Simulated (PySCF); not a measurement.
# C2H10BNSi: core binding energies at several levels of theory, part 2 of 3

PySCF 2.14.0. Atoms count from 0.

## 6. Core holes by ΔSCF: PBE, X2C

The job: settings as JSON, then the geometry in Å.

```
{"job": {"kind": "xps", "xc": "PBE"}, "charge": 0, "multiplicity": 1}
C     -1.623600     0.397176     1.294307
B     -0.534231    -0.052724     0.262307
C     -0.942811    -0.662990    -1.118989
Si     1.428744     0.115287     0.751282
N      2.438422    -0.076729    -0.660698
H     -1.778085     1.473406     1.070421
H     -2.603778    -0.088918     1.162797
H     -1.323168     0.354584     2.352480
H     -1.947594    -0.380661    -1.472220
H     -0.203265    -0.556035    -1.925931
H     -0.985993    -1.752642    -0.905242
H      1.802549    -0.983271     1.706651
H      1.657307     1.390801     1.530369
H      2.233154     0.510443    -1.462791
H      3.443879    -0.137215    -0.536574
```

Level: delta-SCF UKS PBE, pcX-2 on the ionised atom, pcseg-1 elsewhere, spin-free X2C.

Log:

```text
ground state, core basis on atom 0 (C), 155 functions
  cycle   1  E = -451.42173602  |g| = 7.02e-01
  cycle   2  E = -451.18164029  |g| = 1.19e+00
  cycle   3  E = -451.54238142  |g| = 1.46e-01
  cycle   4  E = -451.54760276  |g| = 4.93e-02
  cycle   5  E = -451.54815519  |g| = 1.02e-02
  cycle   6  E = -451.54819336  |g| = 2.45e-03
  cycle   7  E = -451.54819690  |g| = 6.79e-04
  cycle   8  E = -451.54819949  |g| = 2.00e-04
  E(ground) = -451.54858484 Eh
hole in C 1s of atom 0
  cycle   1  E = -440.36249708  |g| = 1.52e+00
  cycle   2  E = -437.30718439  |g| = 2.47e+00
  cycle   3  E = -440.49731739  |g| = 8.97e-01
  cycle   4  E = -440.86537984  |g| = 3.41e-01
  cycle   5  E = -440.91058032  |g| = 1.29e-01
  cycle   6  E = -440.91806029  |g| = 3.60e-02
  cycle   7  E = -440.91884719  |g| = 7.80e-03
  cycle   8  E = -440.91888322  |g| = 2.42e-03
  cycle   9  E = -440.91888615  |g| = 5.45e-04
  cycle  10  E = -440.91888658  |g| = 1.72e-04
  E(ion) = -440.91929482 Eh   <S^2> = 0.7600   hole on atom = 1.000   binding energy = 289.238 eV
ground state, core basis on atom 1 (B), 155 functions
  cycle   1  E = -451.54304040  |g| = 5.55e-02
  cycle   2  E = -451.54301564  |g| = 1.29e-02
  cycle   3  E = -451.54297819  |g| = 1.68e-02
  cycle   4  E = -451.54306917  |g| = 1.26e-03
  cycle   5  E = -451.54306974  |g| = 3.63e-04
  E(ground) = -451.54328790 Eh
hole in B 1s of atom 1
  cycle   1  E = -443.96109847  |g| = 1.18e+00
  cycle   2  E = -441.22076958  |g| = 2.31e+00
  cycle   3  E = -444.11043546  |g| = 7.43e-01
  cycle   4  E = -444.34461145  |g| = 3.11e-01
  cycle   5  E = -444.20439244  |g| = 4.71e-01
  cycle   6  E = -444.38386295  |g| = 1.24e-01
  cycle   7  E = -444.21746705  |g| = 4.31e-01
  cycle   8  E = -444.27185193  |g| = 3.66e-01
  cycle   9  E = -444.27222639  |g| = 3.66e-01
  cycle  10  E = -444.26205831  |g| = 3.78e-01
  cycle  11  E = -444.24591901  |g| = 3.99e-01
  cycle  12  E = -444.24341301  |g| = 4.02e-01
  cycle  13  E = -444.25310093  |g| = 3.91e-01
  cycle  14  E = -444.31147949  |g| = 3.15e-01
  cycle  15  E = -444.39316203  |g| = 4.39e-02
  cycle  16  E = -444.39093013  |g| = 7.16e-02
  cycle  17  E = -444.39184406  |g| = 5.95e-02
  cycle  18  E = -444.39490909  |g| = 1.10e-02
  cycle  19  E = -444.39500207  |g| = 4.55e-03
  cycle  20  E = -444.39499058  |g| = 5.79e-03
  cycle  21  E = -444.39501874  |g| = 1.36e-03
  cycle  22  E = -444.39501982  |g| = 9.39e-05
  E(ion) = -444.39524749 Eh   <S^2> = 0.9214   hole on atom = 1.000   binding energy = 194.508 eV
ground state, core basis on atom 3 (Si), 166 functions
  cycle   1  E = -451.61823051  |g| = 2.67e-01
  cycle   2  E = -451.61826948  |g| = 4.31e-02
  cycle   3  E = -451.61827236  |g| = 3.37e-02
  cycle   4  E = -451.61846137  |g| = 6.70e-03
  cycle   5  E = -451.61847269  |g| = 1.94e-03
  cycle   6  E = -451.61847392  |g| = 3.08e-04
  E(ground) = -451.61875875 Eh
hole in Si 1s of atom 3
  cycle   1  E = -382.81781301  |g| = 4.42e+00
  cycle   2  E = -382.70276438  |g| = 2.36e+00
  cycle   3  E = -383.42313103  |g| = 9.07e-01
  cycle   4  E = -383.80444846  |g| = 4.47e-01
  cycle   5  E = -383.88225596  |g| = 2.15e-01
  cycle   6  E = -383.90495650  |g| = 3.91e-02
  cycle   7  E = -383.90551374  |g| = 1.86e-02
  cycle   8  E = -383.90569758  |g| = 2.19e-03
  cycle   9  E = -383.90569930  |g| = 4.90e-04
  E(ion) = -383.90598559 Eh   <S^2> = 0.7514   hole on atom = 1.000   binding energy = 1842.558 eV
hole in Si 2p of atom 3
  cycle   1  E = -447.40584059  |g| = 1.23e+00
  cycle   2  E = -447.15469141  |g| = 1.25e+00
  cycle   3  E = -447.67704648  |g| = 3.28e-01
  cycle   4  E = -447.72595208  |g| = 1.66e-01
  cycle   5  E = -447.73653116  |g| = 6.52e-02
  cycle   6  E = -447.73863810  |g| = 1.79e-02
  cycle   7  E = -447.73880451  |g| = 1.65e-03
  cycle   8  E = -447.73880541  |g| = 5.71e-04
  cycle   9  E = -447.73880564  |g| = 1.50e-04
  E(ion) = -447.73908052 Eh   <S^2> = 0.7518   hole on atom = 1.002   binding energy = 105.571 eV
  2p3/2 = 105.391 eV   2p1/2 = 106.016 eV
ground state, core basis on atom 4 (N), 155 functions
  cycle   1  E = -451.56268297  |g| = 9.13e-02
  cycle   2  E = -451.56255842  |g| = 3.10e-02
  cycle   3  E = -451.56229016  |g| = 4.77e-02
  cycle   4  E = -451.56278052  |g| = 5.07e-03
  cycle   5  E = -451.56279086  |g| = 4.33e-04
  E(ground) = -451.56286951 Eh
hole in N 1s of atom 4
  cycle   1  E = -436.03915435  |g| = 1.88e+00
  cycle   2  E = -434.51610053  |g| = 2.41e+00
  cycle   3  E = -436.58276717  |g| = 5.40e-01
  cycle   4  E = -436.67683310  |g| = 3.12e-01
  cycle   5  E = -436.73155853  |g| = 8.74e-02
  cycle   6  E = -436.73517782  |g| = 1.11e-02
  cycle   7  E = -436.73523613  |g| = 5.82e-03
  cycle   8  E = -436.73525558  |g| = 1.89e-03
  cycle   9  E = -436.73525813  |g| = 6.14e-04
  cycle  10  E = -436.73525758  |g| = 3.09e-04
  E(ion) = -436.73521824 Eh   <S^2> = 0.7585   hole on atom = 1.000   binding energy = 403.481 eV
```

It took 25 s on 1 thread of Arm Neoverse V1, shared host; peak memory 0.58 GiB.

Binding energies by hole, beside the orbital energy of the ground state; the difference holds orbital relaxation and, for a density functional, its self-interaction error:

| hole | stands for | environment | ΔSCF (eV; 2p as the shell's mean) | −ε (eV) | ⟨S²⟩ |
| --- | --- | --- | --- | --- | --- |
| C1s on C0 | C0, C2 | methyl carbon bonded to B | 289.24 | 268.5 | 0.760 |
| B1s on B1 | B1 | boron bonded to 2 C, Si | 194.51 (doubtful) | 177.0 | 0.921 |
| Si1s on Si3 | Si3 | silicon bonded to B, N, 2 H | 1842.56 | 1782.8 | 0.751 |
| Si2p on Si3 | Si3 | silicon bonded to B, N, 2 H | 105.60 | 93.4 | 0.752 |
| N1s on N4 | N4 | nitrogen bonded to Si, 2 H | 403.48 | 380.0 | 0.758 |

Each hole run stands for the others of its class of like atoms.

Doubtful: the ion did not converge, its hole moved, or its ⟨S²⟩ is well above 0.75.

With the spin-orbit splitting: Si3 2p3/2 105.39, 2p1/2 106.02 eV. The table gives each 2p level as the mean over the whole 2p shell (two parts 2p3/2, one part 2p1/2), which differs a little from the single hole in the log.

## 7. Core holes by ΔSCF: HF, X2C

Settings changed since step 6:

```diff
@@ -1,2 +1,2 @@
-{"job": {"kind": "xps", "xc": "PBE"}, "charge": 0, "multiplicity": 1}
+{"job": {"kind": "xps", "xc": "HF"}, "charge": 0, "multiplicity": 1}
 C     -1.623600     0.397176     1.294307
```

With the program's defaults for keys left out, this is: delta-SCF UKS HF, pcX-2 on the ionised atom, pcseg-1 elsewhere, spin-free X2C.

Log:

```text
ground state, core basis on atom 0 (C), 155 functions
  cycle   1  E = -450.15411017  |g| = 3.77e-01
  cycle   2  E = -450.20866820  |g| = 1.10e-01
  cycle   3  E = -450.21338324  |g| = 5.36e-02
  cycle   4  E = -450.21418989  |g| = 7.52e-03
  cycle   5  E = -450.21421951  |g| = 1.65e-03
  cycle   6  E = -450.21422171  |g| = 4.44e-04
  E(ground) = -450.21422171 Eh
hole in C 1s of atom 0
  cycle   1  E = -439.00974807  |g| = 1.49e+00
  cycle   2  E = -439.38139497  |g| = 7.30e-01
  cycle   3  E = -439.55555662  |g| = 9.61e-02
  cycle   4  E = -439.55935951  |g| = 1.97e-02
  cycle   5  E = -439.55987142  |g| = 1.27e-02
  cycle   6  E = -439.56018495  |g| = 6.29e-03
  cycle   7  E = -439.56027390  |g| = 1.92e-03
  cycle   8  E = -439.56028061  |g| = 7.12e-04
  cycle   9  E = -439.56028125  |g| = 2.25e-04
  E(ion) = -439.56028125 Eh   <S^2> = 0.7826   hole on atom = 1.000   binding energy = 289.908 eV
ground state, core basis on atom 1 (B), 155 functions
  cycle   1  E = -450.21007356  |g| = 2.42e-02
  cycle   2  E = -450.21014828  |g| = 3.56e-03
  cycle   3  E = -450.21015173  |g| = 1.19e-03
  cycle   4  E = -450.21015217  |g| = 2.34e-04
  E(ground) = -450.21015217 Eh
hole in B 1s of atom 1
  cycle   1  E = -442.61889110  |g| = 1.15e+00
  cycle   2  E = -442.90006499  |g| = 5.09e-01
  cycle   3  E = -443.02419966  |g| = 1.15e-01
  cycle   4  E = -443.03175988  |g| = 2.10e-02
  cycle   5  E = -443.03246541  |g| = 1.09e-02
  cycle   6  E = -443.03266513  |g| = 5.17e-03
  cycle   7  E = -443.03271762  |g| = 2.41e-03
  cycle   8  E = -443.03272911  |g| = 1.12e-03
  cycle   9  E = -443.03273216  |g| = 3.36e-04
  E(ion) = -443.03273216 Eh   <S^2> = 0.7739   hole on atom = 1.000   binding energy = 195.308 eV
ground state, core basis on atom 3 (Si), 166 functions
  cycle   1  E = -450.28684635  |g| = 7.38e-02
  cycle   2  E = -450.28708331  |g| = 7.14e-03
  cycle   3  E = -450.28709411  |g| = 1.82e-03
  cycle   4  E = -450.28709519  |g| = 5.84e-04
  cycle   5  E = -450.28709537  |g| = 1.78e-04
  E(ground) = -450.28709537 Eh
hole in Si 1s of atom 3
  cycle   1  E = -381.36668752  |g| = 4.32e+00
  cycle   2  E = -382.31360786  |g| = 1.01e+00
  cycle   3  E = -382.41377768  |g| = 9.11e-02
  cycle   4  E = -382.41624235  |g| = 2.58e-02
  cycle   5  E = -382.41656089  |g| = 7.13e-03
  cycle   6  E = -382.41660639  |g| = 2.94e-03
  cycle   7  E = -382.41662122  |g| = 1.53e-03
  cycle   8  E = -382.41662755  |g| = 7.18e-04
  cycle   9  E = -382.41662908  |g| = 3.06e-04
  E(ion) = -382.41662908 Eh   <S^2> = 0.7545   hole on atom = 1.000   binding energy = 1846.849 eV
hole in Si 2p of atom 3
  cycle   1  E = -446.07856314  |g| = 1.21e+00
  cycle   2  E = -446.36658414  |g| = 3.99e-01
  cycle   3  E = -446.39724619  |g| = 3.52e-02
  cycle   4  E = -446.39793678  |g| = 1.59e-02
  cycle   5  E = -446.39813325  |g| = 7.04e-03
  cycle   6  E = -446.39821526  |g| = 3.84e-03
  cycle   7  E = -446.39825321  |g| = 1.80e-03
  cycle   8  E = -446.39826328  |g| = 6.26e-04
  cycle   9  E = -446.39826427  |g| = 2.21e-04
  E(ion) = -446.39826427 Eh   <S^2> = 0.7619   hole on atom = 1.002   binding energy = 105.820 eV
  2p3/2 = 105.614 eV   2p1/2 = 106.208 eV
ground state, core basis on atom 4 (N), 155 functions
  cycle   1  E = -450.22979628  |g| = 2.96e-02
  cycle   2  E = -450.22988486  |g| = 4.66e-03
  cycle   3  E = -450.22989009  |g| = 2.36e-03
  cycle   4  E = -450.22989136  |g| = 4.17e-04
  E(ground) = -450.22989136 Eh
hole in N 1s of atom 4
  cycle   1  E = -434.69092505  |g| = 1.84e+00
  cycle   2  E = -435.11934690  |g| = 9.94e-01
  cycle   3  E = -435.37787866  |g| = 1.03e-01
  cycle   4  E = -435.38159066  |g| = 2.06e-02
  cycle   5  E = -435.38210727  |g| = 1.06e-02
  cycle   6  E = -435.38229648  |g| = 3.81e-03
  cycle   7  E = -435.38231917  |g| = 1.40e-03
  cycle   8  E = -435.38232211  |g| = 3.92e-04
  E(ion) = -435.38232211 Eh   <S^2> = 0.7757   hole on atom = 1.000   binding energy = 404.023 eV
```

Wall time 22 s (1 thread of Arm Neoverse V1, shared host); peak memory 0.56 GiB.

Binding energies by hole, beside the orbital energy of the ground state; the difference holds orbital relaxation and, for a density functional, its self-interaction error:

| hole | stands for | environment | ΔSCF (eV; 2p as the shell's mean) | −ε (eV) | ⟨S²⟩ |
| --- | --- | --- | --- | --- | --- |
| C1s on C0 | C0, C2 | methyl carbon bonded to B | 289.91 | 304.9 | 0.783 |
| B1s on B1 | B1 | boron bonded to 2 C, Si | 195.31 | 206.6 | 0.774 |
| Si1s on Si3 | Si3 | silicon bonded to B, N, 2 H | 1846.85 | 1875.4 | 0.755 |
| Si2p on Si3 | Si3 | silicon bonded to B, N, 2 H | 105.81 | 114.5 | 0.762 |
| N1s on N4 | N4 | nitrogen bonded to Si, 2 H | 404.02 | 422.8 | 0.776 |

Each hole run stands for the others of its class of like atoms.

With the spin-orbit splitting: Si3 2p3/2 105.61, 2p1/2 106.21 eV. The table gives each 2p level as the mean over the whole 2p shell (two parts 2p3/2, one part 2p1/2), which differs a little from the single hole in the log.

## 8. X-ray photoelectron lines: SCAN, X2C

Settings changed since step 7:

```diff
@@ -1,2 +1,2 @@
-{"job": {"kind": "xps", "xc": "HF"}, "charge": 0, "multiplicity": 1}
+{"job": {"kind": "xps", "basis": "pcX-1"}, "charge": 0, "multiplicity": 1}
 C     -1.623600     0.397176     1.294307
```

With the program's defaults for keys left out, this is: delta-SCF UKS SCAN, pcX-1 on the ionised atom, pcseg-1 elsewhere, spin-free X2C.

Log:

```text
ground state, core basis on atom 0 (C), 134 functions
  cycle   1  E = -451.71064551  |g| = 6.69e-01
  cycle   2  E = -451.58430680  |g| = 9.59e-01
  cycle   3  E = -451.81838038  |g| = 1.14e-01
  cycle   4  E = -451.82168896  |g| = 3.55e-02
  cycle   5  E = -451.82198597  |g| = 8.15e-03
  cycle   6  E = -451.82200675  |g| = 2.31e-03
  cycle   7  E = -451.82200857  |g| = 9.01e-04
  cycle   8  E = -451.82200900  |g| = 2.08e-04
  E(ground) = -451.86243137 Eh
hole in C 1s of atom 0
  cycle   1  E = -440.60491338  |g| = 1.50e+00
  cycle   2  E = -438.28869500  |g| = 2.16e+00
  cycle   3  E = -440.78394829  |g| = 8.50e-01
  cycle   4  E = -441.13190801  |g| = 2.53e-01
  cycle   5  E = -441.15852174  |g| = 1.01e-01
  cycle   6  E = -441.16302417  |g| = 2.64e-02
  cycle   7  E = -441.16343831  |g| = 6.76e-03
  cycle   8  E = -441.16346959  |g| = 2.49e-03
  cycle   9  E = -441.16347330  |g| = 9.37e-04
  cycle  10  E = -441.16347490  |g| = 2.72e-04
  E(ion) = -441.20325798 Eh   <S^2> = 0.7662   hole on atom = 1.000   binding energy = 290.051 eV
ground state, core basis on atom 1 (B), 134 functions
  cycle   1  E = -451.81923390  |g| = 3.48e-02
  cycle   2  E = -451.81902626  |g| = 4.02e-02
  cycle   3  E = -451.81947438  |g| = 4.21e-03
  cycle   4  E = -451.81947704  |g| = 1.67e-03
  cycle   5  E = -451.81947950  |g| = 3.21e-04
  E(ground) = -451.86076834 Eh
hole in B 1s of atom 1
  cycle   1  E = -444.21937756  |g| = 1.17e+00
  cycle   2  E = -441.87206836  |g| = 2.10e+00
  cycle   3  E = -444.37033484  |g| = 7.14e-01
  cycle   4  E = -444.60763050  |g| = 2.40e-01
  cycle   5  E = -444.61853473  |g| = 1.74e-01
  cycle   6  E = -444.63931799  |g| = 4.96e-02
  cycle   7  E = -444.63002679  |g| = 1.19e-01
  cycle   8  E = -444.64141133  |g| = 2.06e-02
  cycle   9  E = -444.64187395  |g| = 3.70e-03
  cycle  10  E = -444.64188963  |g| = 2.53e-03
  cycle  11  E = -444.64188490  |g| = 4.07e-03
  cycle  12  E = -444.64189636  |g| = 1.47e-03
  cycle  13  E = -444.64189905  |g| = 4.72e-04
  E(ion) = -444.68437513 Eh   <S^2> = 0.8681   hole on atom = 1.000   binding energy = 195.280 eV
ground state, core basis on atom 3 (Si), 146 functions
  cycle   1  E = -451.91942206  |g| = 1.81e-01
  cycle   2  E = -451.91947425  |g| = 3.29e-02
  cycle   3  E = -451.91942316  |g| = 2.71e-02
  cycle   4  E = -451.91956113  |g| = 1.01e-02
  cycle   5  E = -451.91958269  |g| = 1.07e-03
  cycle   6  E = -451.91958254  |g| = 1.31e-04
  E(ground) = -451.91764344 Eh
hole in Si 1s of atom 3
  cycle   1  E = -383.01623209  |g| = 4.35e+00
  cycle   2  E = -383.25727434  |g| = 2.05e+00
  cycle   3  E = -383.81178526  |g| = 6.73e-01
  cycle   4  E = -384.02574308  |g| = 3.00e-01
  cycle   5  E = -384.06570829  |g| = 1.17e-01
  cycle   6  E = -384.07241646  |g| = 2.63e-02
  cycle   7  E = -384.07269655  |g| = 1.14e-02
  cycle   8  E = -384.07276619  |g| = 2.30e-03
  cycle   9  E = -384.07276932  |g| = 3.98e-04
  E(ion) = -384.07898730 Eh   <S^2> = 0.7521   hole on atom = 1.000   binding energy = 1845.984 eV
hole in Si 2p of atom 3
  cycle   1  E = -447.67212044  |g| = 1.23e+00
  cycle   2  E = -447.60244844  |g| = 1.04e+00
  cycle   3  E = -447.95789550  |g| = 2.49e-01
  cycle   4  E = -447.98778050  |g| = 1.11e-01
  cycle   5  E = -447.99282068  |g| = 4.11e-02
  cycle   6  E = -447.99368067  |g| = 9.75e-03
  cycle   7  E = -447.99372691  |g| = 2.79e-03
  cycle   8  E = -447.99373192  |g| = 4.35e-04
  E(ion) = -448.00310194 Eh   <S^2> = 0.7514   hole on atom = 1.002   binding energy = 106.520 eV
  2p3/2 = 106.288 eV   2p1/2 = 106.909 eV
ground state, core basis on atom 4 (N), 134 functions
  cycle   1  E = -451.82182763  |g| = 5.06e-02
  cycle   2  E = -451.82121307  |g| = 7.25e-02
  cycle   3  E = -451.82237549  |g| = 1.03e-02
  cycle   4  E = -451.82240112  |g| = 3.11e-03
  cycle   5  E = -451.82240314  |g| = 5.54e-04
  cycle   6  E = -451.82240290  |g| = 1.37e-04
  E(ground) = -451.86057206 Eh
hole in N 1s of atom 4
  cycle   1  E = -436.26986268  |g| = 1.85e+00
  cycle   2  E = -435.75145020  |g| = 1.96e+00
  cycle   3  E = -436.91908065  |g| = 3.57e-01
  cycle   4  E = -436.95749124  |g| = 9.10e-02
  cycle   5  E = -436.96149809  |g| = 4.08e-02
  cycle   6  E = -436.96245908  |g| = 7.19e-03
  cycle   7  E = -436.96248738  |g| = 2.05e-03
  cycle   8  E = -436.96248911  |g| = 1.12e-03
  cycle   9  E = -436.96249007  |g| = 4.43e-04
  E(ion) = -436.99932528 Eh   <S^2> = 0.7645   hole on atom = 1.000   binding energy = 404.395 eV
```

It took 31 s on 1 thread of Arm Neoverse V1, shared host; peak memory 0.56 GiB.

Binding energies by hole, beside the orbital energy of the ground state; the difference holds orbital relaxation and, for a density functional, its self-interaction error:

| hole | stands for | environment | ΔSCF (eV; 2p as the shell's mean) | −ε (eV) | ⟨S²⟩ |
| --- | --- | --- | --- | --- | --- |
| C1s on C0 | C0, C2 | methyl carbon bonded to B | 290.05 | 272.9 | 0.766 |
| B1s on B1 | B1 | boron bonded to 2 C, Si | 195.28 (doubtful) | 179.9 | 0.868 |
| Si1s on Si3 | Si3 | silicon bonded to B, N, 2 H | 1845.98 | 1792.8 | 0.752 |
| Si2p on Si3 | Si3 | silicon bonded to B, N, 2 H | 106.49 | 95.6 | 0.751 |
| N1s on N4 | N4 | nitrogen bonded to Si, 2 H | 404.40 | 385.0 | 0.765 |

Each hole run stands for the others of its class of like atoms.

Doubtful: the ion did not converge, its hole moved, or its ⟨S²⟩ is well above 0.75.

With the spin-orbit splitting: Si3 2p3/2 106.29, 2p1/2 106.91 eV. The table gives each 2p level as the mean over the whole 2p shell (two parts 2p3/2, one part 2p1/2), which differs a little from the single hole in the log.

[end of part 2 of 3]
